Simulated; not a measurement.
**Si64Ni defect cell: relaxing the atoms and nudged elastic band**

The task, for Si64Ni defect cell: 3 runs in a chain (relaxing the atoms and nudged elastic band).

Computed with an electronic-structure code (DFT PBE, scalar-relativistic, plane waves, PAW, unless a step's input says otherwise).

### Step 1. The starting structure

It takes space group P-43m (No. 215, cubic). Conventional cell: a = 10.862 Å, b = 10.862 Å, c = 10.862 Å, α = 90.00°, β = 90.00°, γ = 90.00°. Si (site symmetry 3m) has 4 Si at 2.35 Å as nearest neighbours. Si (site symmetry 2mm) has 4 Si at 2.35 Å and 1 Ni at 2.72 Å as nearest neighbours. Si (site symmetry 2) has 4 Si at 2.35 Å as nearest neighbours. Si (site symmetry 2mm) is surrounded by 4 Si at 2.35 Å. Around Si (site symmetry 3m) lie 4 Si at 2.35 Å and 1 Ni at 2.35 Å. Around Si (site symmetry m) lie 4 Si at 2.35 Å. Only part of the 10 independent sites is listed.

Structure file:

```cif
data_structure
_symmetry_space_group_name_H-M 'P 1'
_symmetry_Int_Tables_number 1
_cell_length_a 10.8620
_cell_length_b 10.8620
_cell_length_c 10.8620
_cell_angle_alpha 90.000
_cell_angle_beta 90.000
_cell_angle_gamma 90.000
_cell_volume 1281.53
loop_
_atom_site_label
_atom_site_type_symbol
_atom_site_fract_x
_atom_site_fract_y
_atom_site_fract_z
_atom_site_occupancy
Si1 Si 0.00000 0.00000 0.00000 1
Si2 Si 0.00000 0.00000 0.50000 1
Si3 Si 0.00000 0.50000 0.00000 1
Si4 Si 0.00000 0.50000 0.50000 1
Si5 Si 0.50000 0.00000 0.00000 1
Si6 Si 0.50000 0.00000 0.50000 1
Si7 Si 0.50000 0.50000 0.00000 1
Si8 Si 0.50000 0.50000 0.50000 1
Si9 Si 0.00000 0.25000 0.25000 1
Si10 Si 0.00000 0.25000 0.75000 1
Si11 Si 0.00000 0.75000 0.25000 1
Si12 Si 0.00000 0.75000 0.75000 1
Si13 Si 0.50000 0.25000 0.25000 1
Si14 Si 0.50000 0.25000 0.75000 1
Si15 Si 0.50000 0.75000 0.25000 1
Si16 Si 0.50000 0.75000 0.75000 1
Si17 Si 0.25000 0.00000 0.25000 1
Si18 Si 0.25000 0.00000 0.75000 1
Si19 Si 0.25000 0.50000 0.25000 1
Si20 Si 0.25000 0.50000 0.75000 1
Si21 Si 0.75000 0.00000 0.25000 1
Si22 Si 0.75000 0.00000 0.75000 1
Si23 Si 0.75000 0.50000 0.25000 1
Si24 Si 0.75000 0.50000 0.75000 1
Si25 Si 0.25000 0.25000 0.00000 1
Si26 Si 0.25000 0.25000 0.50000 1
Si27 Si 0.25000 0.75000 0.00000 1
Si28 Si 0.25000 0.75000 0.50000 1
Si29 Si 0.75000 0.25000 0.00000 1
Si30 Si 0.75000 0.25000 0.50000 1
Si31 Si 0.75000 0.75000 0.00000 1
Si32 Si 0.75000 0.75000 0.50000 1
Si33 Si 0.12500 0.12500 0.12500 1
Si34 Si 0.12500 0.12500 0.62500 1
Si35 Si 0.12500 0.62500 0.12500 1
Si36 Si 0.12500 0.62500 0.62500 1
Si37 Si 0.62500 0.12500 0.12500 1
Si38 Si 0.62500 0.12500 0.62500 1
Si39 Si 0.62500 0.62500 0.12500 1
Si40 Si 0.62500 0.62500 0.62500 1
Si41 Si 0.12500 0.37500 0.37500 1
Si42 Si 0.12500 0.37500 0.87500 1
Si43 Si 0.12500 0.87500 0.37500 1
Si44 Si 0.12500 0.87500 0.87500 1
Si45 Si 0.62500 0.37500 0.37500 1
Si46 Si 0.62500 0.37500 0.87500 1
Si47 Si 0.62500 0.87500 0.37500 1
Si48 Si 0.62500 0.87500 0.87500 1
Si49 Si 0.37500 0.12500 0.37500 1
Si50 Si 0.37500 0.12500 0.87500 1
Si51 Si 0.37500 0.62500 0.37500 1
Si52 Si 0.37500 0.62500 0.87500 1
Si53 Si 0.87500 0.12500 0.37500 1
Si54 Si 0.87500 0.12500 0.87500 1
Si55 Si 0.87500 0.62500 0.37500 1
Si56 Si 0.87500 0.62500 0.87500 1
Si57 Si 0.37500 0.37500 0.12500 1
Si58 Si 0.37500 0.37500 0.62500 1
Si59 Si 0.37500 0.87500 0.12500 1
Si60 Si 0.37500 0.87500 0.62500 1
Si61 Si 0.87500 0.37500 0.12500 1
Si62 Si 0.87500 0.37500 0.62500 1
Si63 Si 0.87500 0.87500 0.12500 1
Si64 Si 0.87500 0.87500 0.62500 1
Ni1 Ni 0.25000 0.25000 0.25000 1
```

### Step 2. Relaxing the atoms: Si64Ni defect cell, no spin

The input, input.yaml:

```yaml
crystal:
  lattice:
    - [10.862, 0.0, 0.0]
    - [0.0, 10.862, 0.0]
    - [0.0, 0.0, 10.862]
  atoms:
    - { symbol: Si, position: [0.0, 0.0, 0.0] }
    - { symbol: Si, position: [0.0, 0.0, 0.5] }
    - { symbol: Si, position: [0.0, 0.5, 0.0] }
    - { symbol: Si, position: [0.0, 0.5, 0.5] }
    - { symbol: Si, position: [0.5, 0.0, 0.0] }
    - { symbol: Si, position: [0.5, 0.0, 0.5] }
    - { symbol: Si, position: [0.5, 0.5, 0.0] }
    - { symbol: Si, position: [0.5, 0.5, 0.5] }
    - { symbol: Si, position: [0.0, 0.25, 0.25] }
    - { symbol: Si, position: [0.0, 0.25, 0.75] }
    - { symbol: Si, position: [0.0, 0.75, 0.25] }
    - { symbol: Si, position: [0.0, 0.75, 0.75] }
    - { symbol: Si, position: [0.5, 0.25, 0.25] }
    - { symbol: Si, position: [0.5, 0.25, 0.75] }
    - { symbol: Si, position: [0.5, 0.75, 0.25] }
    - { symbol: Si, position: [0.5, 0.75, 0.75] }
    - { symbol: Si, position: [0.25, 0.0, 0.25] }
    - { symbol: Si, position: [0.25, 0.0, 0.75] }
    - { symbol: Si, position: [0.25, 0.5, 0.25] }
    - { symbol: Si, position: [0.25, 0.5, 0.75] }
    - { symbol: Si, position: [0.75, 0.0, 0.25] }
    - { symbol: Si, position: [0.75, 0.0, 0.75] }
    - { symbol: Si, position: [0.75, 0.5, 0.25] }
    - { symbol: Si, position: [0.75, 0.5, 0.75] }
    - { symbol: Si, position: [0.25, 0.25, 0.0] }
    - { symbol: Si, position: [0.25, 0.25, 0.5] }
    - { symbol: Si, position: [0.25, 0.75, 0.0] }
    - { symbol: Si, position: [0.25, 0.75, 0.5] }
    - { symbol: Si, position: [0.75, 0.25, 0.0] }
    - { symbol: Si, position: [0.75, 0.25, 0.5] }
    - { symbol: Si, position: [0.75, 0.75, 0.0] }
    - { symbol: Si, position: [0.75, 0.75, 0.5] }
    - { symbol: Si, position: [0.125, 0.125, 0.125] }
    - { symbol: Si, position: [0.125, 0.125, 0.625] }
    - { symbol: Si, position: [0.125, 0.625, 0.125] }
    - { symbol: Si, position: [0.125, 0.625, 0.625] }
    - { symbol: Si, position: [0.625, 0.125, 0.125] }
    - { symbol: Si, position: [0.625, 0.125, 0.625] }
    - { symbol: Si, position: [0.625, 0.625, 0.125] }
    - { symbol: Si, position: [0.625, 0.625, 0.625] }
    - { symbol: Si, position: [0.125, 0.375, 0.375] }
    - { symbol: Si, position: [0.125, 0.375, 0.875] }
    - { symbol: Si, position: [0.125, 0.875, 0.375] }
    - { symbol: Si, position: [0.125, 0.875, 0.875] }
    - { symbol: Si, position: [0.625, 0.375, 0.375] }
    - { symbol: Si, position: [0.625, 0.375, 0.875] }
    - { symbol: Si, position: [0.625, 0.875, 0.375] }
    - { symbol: Si, position: [0.625, 0.875, 0.875] }
    - { symbol: Si, position: [0.375, 0.125, 0.375] }
    - { symbol: Si, position: [0.375, 0.125, 0.875] }
    - { symbol: Si, position: [0.375, 0.625, 0.375] }
    - { symbol: Si, position: [0.375, 0.625, 0.875] }
    - { symbol: Si, position: [0.875, 0.125, 0.375] }
    - { symbol: Si, position: [0.875, 0.125, 0.875] }
    - { symbol: Si, position: [0.875, 0.625, 0.375] }
    - { symbol: Si, position: [0.875, 0.625, 0.875] }
    - { symbol: Si, position: [0.375, 0.375, 0.125] }
    - { symbol: Si, position: [0.375, 0.375, 0.625] }
    - { symbol: Si, position: [0.375, 0.875, 0.125] }
    - { symbol: Si, position: [0.375, 0.875, 0.625] }
    - { symbol: Si, position: [0.875, 0.375, 0.125] }
    - { symbol: Si, position: [0.875, 0.375, 0.625] }
    - { symbol: Si, position: [0.875, 0.875, 0.125] }
    - { symbol: Si, position: [0.875, 0.875, 0.625] }
    - { symbol: Ni, position: [0.25, 0.25, 0.25] }
scf:
  occupations: { method: fixed }
output:
  forces: true
  stress: false
  eigenvalues: true
kpoints:
  mp_grid: { grid: [2, 2, 2], shift: [0.5, 0.5, 0.5] }
hamiltonian:
  xc: pbe
relax:
  f_tol: 0.01
  max_steps: 60
```

The run is started by

```
$ dft run input.yaml --threads 8 --pin off --max-ram 18432MiB --backend cpu --events-out ev --progress --plain --runs-dir out
```

The program printed (excerpt; [...] marks lines left out):

```text
Warning: RAYON_NUM_THREADS=8 ignored (pool sized by the plan → 8); use --threads N
[...]
Pseudopotentials: kind: paw
Pseudopotential: Si, paw, valence charge 4, recommended cutoff 420 eV (normal), Si.paw
Pseudopotential: Ni, paw, valence charge 18, recommended cutoff 420 eV (normal), Ni.paw
Functional definition: PBE
[...]
Crystal: 65 atoms, lattice volume = 1281.532 Å³
Basis set: ecut = 420 eV, 25173 PW (Γ), exchange–correlation on 150×150×150 points (8 copies of the dense FFT grid, shifted against one another)
Bands: 202, of which v1, the nominal top of the filled ones, is band 137 counted from 1 (136 counted from 0)
Symmetry: 24 space group operations
Space group: P-43m (ITA 215), of the structure as read, at distance tolerance 1.1e-4 Å
k-points: 1 of 8 (time reversal used)
[...]
SCF iter   1: F=—  HF=-46530.560392 eV  |F-HF|=—  |Δ(HF+E_count)|=         —  Δρ=5.09e-3  dr2=3.22e-1  ethr=1.77e-3  ⟨swp⟩=5.0  Hψ=740  notcnv=0  defer=62
[...]
relax step   1: F+E_penalty+E_count = -46530.54823628 eV  Δ(F+E_penalty+E_count) = +0.000e0 eV  max|allowed force component| = 3.372e-1 eV/Å  Δτ_max = 0.0000 Å  (9 SCF iters, dr2 threshold 2.50e-6 eV, accepted)
[...]
relax step   3: F+E_penalty+E_count = -46530.60507407 eV  Δ(F+E_penalty+E_count) = -8.634e-3 eV  max|allowed force component| = 5.883e-3 eV/Å  Δτ_max = 0.0194 Å  (7 SCF iters, dr2 threshold 1.06e-6 eV, accepted)
[...]
    - { symbol: Si, position: [0.6253642038055637, 0.8746357961944364, 0.3745486781146219] }
    - { symbol: Si, position: [0.624996913273697, 0.8750030867263031, 0.8750030867263031] }
    - { symbol: Si, position: [0.37757391409177055, 0.12242608590822954, 0.37757391409177055] }
    - { symbol: Si, position: [0.3749371279846384, 0.12506287201536165, 0.8756896435296507] }
    - { symbol: Si, position: [0.3749371279846384, 0.6243103564703494, 0.3749371279846384] }
    - { symbol: Si, position: [0.3745486781146219, 0.6253642038055637, 0.8746357961944364] }
    - { symbol: Si, position: [0.8756896435296507, 0.12506287201536165, 0.3749371279846384] }
    - { symbol: Si, position: [0.8746357961944364, 0.12545132188537814, 0.8746357961944364] }
    - { symbol: Si, position: [0.8746357961944364, 0.6253642038055637, 0.3745486781146219] }
    - { symbol: Si, position: [0.8750030867263031, 0.624996913273697, 0.8750030867263031] }
    - { symbol: Si, position: [0.37757391409177055, 0.37757391409177055, 0.12242608590822954] }
    - { symbol: Si, position: [0.3749371279846384, 0.3749371279846384, 0.6243103564703494] }
    - { symbol: Si, position: [0.3749371279846384, 0.8756896435296507, 0.12506287201536165] }
    - { symbol: Si, position: [0.3745486781146219, 0.8746357961944364, 0.6253642038055637] }
    - { symbol: Si, position: [0.8756896435296507, 0.3749371279846384, 0.12506287201536165] }
    - { symbol: Si, position: [0.8746357961944364, 0.3745486781146219, 0.6253642038055637] }
    - { symbol: Si, position: [0.8746357961944364, 0.8746357961944364, 0.12545132188537814] }
    - { symbol: Si, position: [0.8750030867263031, 0.8750030867263031, 0.624996913273697] }
    - { symbol: Ni, position: [0.25, 0.25, 0.25] }
```

It took 24 s on 8 threads of AMD EPYC 7R43 (Zen 3), shared host; peak memory 1.8 GiB.

The steps of the relaxation:

| step | energy from step 1 (eV/cell) | largest force component (eV/Å) |
| --- | --- | --- |
| 1 | 0.0000 | 0.3372 |
| 2 | -0.0482 | 0.1305 |
| 3 | -0.0568 | 0.0059 |
| 4 | -0.0568 | 0.0059 |

Step 1 is the start.

### Step 3. Relaxing the atoms

input.yaml: that of step 2 with these lines changed.

```diff
@@ -70,3 +70,3 @@
     - { symbol: Si, position: [0.875, 0.875, 0.625] }
-    - { symbol: Ni, position: [0.25, 0.25, 0.25] }
+    - { symbol: Ni, position: [0.3125, 0.3125, 0.3125] }
 scf:
```

The run is started by

```
$ dft run input.yaml --threads 8 --pin off --max-ram 18432MiB --backend cpu --events-out ev --progress --plain --runs-dir out
```

The program printed (excerpt; [...] marks lines left out):

```text
Warning: RAYON_NUM_THREADS=8 ignored (pool sized by the plan → 8); use --threads N
[...]
[... 4 set-up lines as earlier in the session ...]
[...]
Crystal: 65 atoms, lattice volume = 1281.532 Å³
Basis set: ecut = 420 eV, 25173 PW (Γ), exchange–correlation on 150×150×150 points (8 copies of the dense FFT grid, shifted against one another)
Bands: 202, of which v1, the nominal top of the filled ones, is band 137 counted from 1 (136 counted from 0)
Symmetry: 12 space group operations
Space group: R-3m (ITA 166), of the structure as read, at distance tolerance 1.1e-4 Å
k-points: 2 of 8
[...]
    - { symbol: Si, position: [0.875822857846736, 0.12492243428584725, 0.875822857846736] }
    - { symbol: Si, position: [0.8758883329763252, 0.6253330793225539, 0.37582667337277365] }
    - { symbol: Si, position: [0.8741762482707762, 0.6249965123298794, 0.8741762482707762] }
    - { symbol: Si, position: [0.37655909487554634, 0.37655909487554634, 0.11957483606717195] }
    - { symbol: Si, position: [0.3747276075932127, 0.3747276075932127, 0.6267447559742323] }
    - { symbol: Si, position: [0.37409478059097556, 0.8735636883995302, 0.12462477771614441] }
    - { symbol: Si, position: [0.37582667337277365, 0.8758883329763252, 0.6253330793225539] }
    - { symbol: Si, position: [0.8735636883995302, 0.37409478059097556, 0.12462477771614441] }
    - { symbol: Si, position: [0.8758883329763252, 0.37582667337277365, 0.6253330793225539] }
    - { symbol: Si, position: [0.875822857846736, 0.875822857846736, 0.12492243428584725] }
    - { symbol: Si, position: [0.8741762482707762, 0.8741762482707762, 0.6249965123298794] }
    - { symbol: Ni, position: [0.31250000000000006, 0.31250000000000006, 0.31250000000000006] }
```

Wall time 36 s (8 threads of AMD EPYC 7R43 (Zen 3), shared host); peak memory 3.3 GiB.

Relaxation path:

```
step  energy from step 1 (eV/cell)  largest force component (eV/Å)
   1                        0.0000                          1.1488
   2                       -0.1916                          0.4680
   3                       -0.2333                          0.0153
   4                       -0.2333                          0.0153
   5                       -0.2339                          0.0102
   6                       -0.2341                          0.0005
```

Step 1 is the start.

(Part 1 of 2 ends here.)
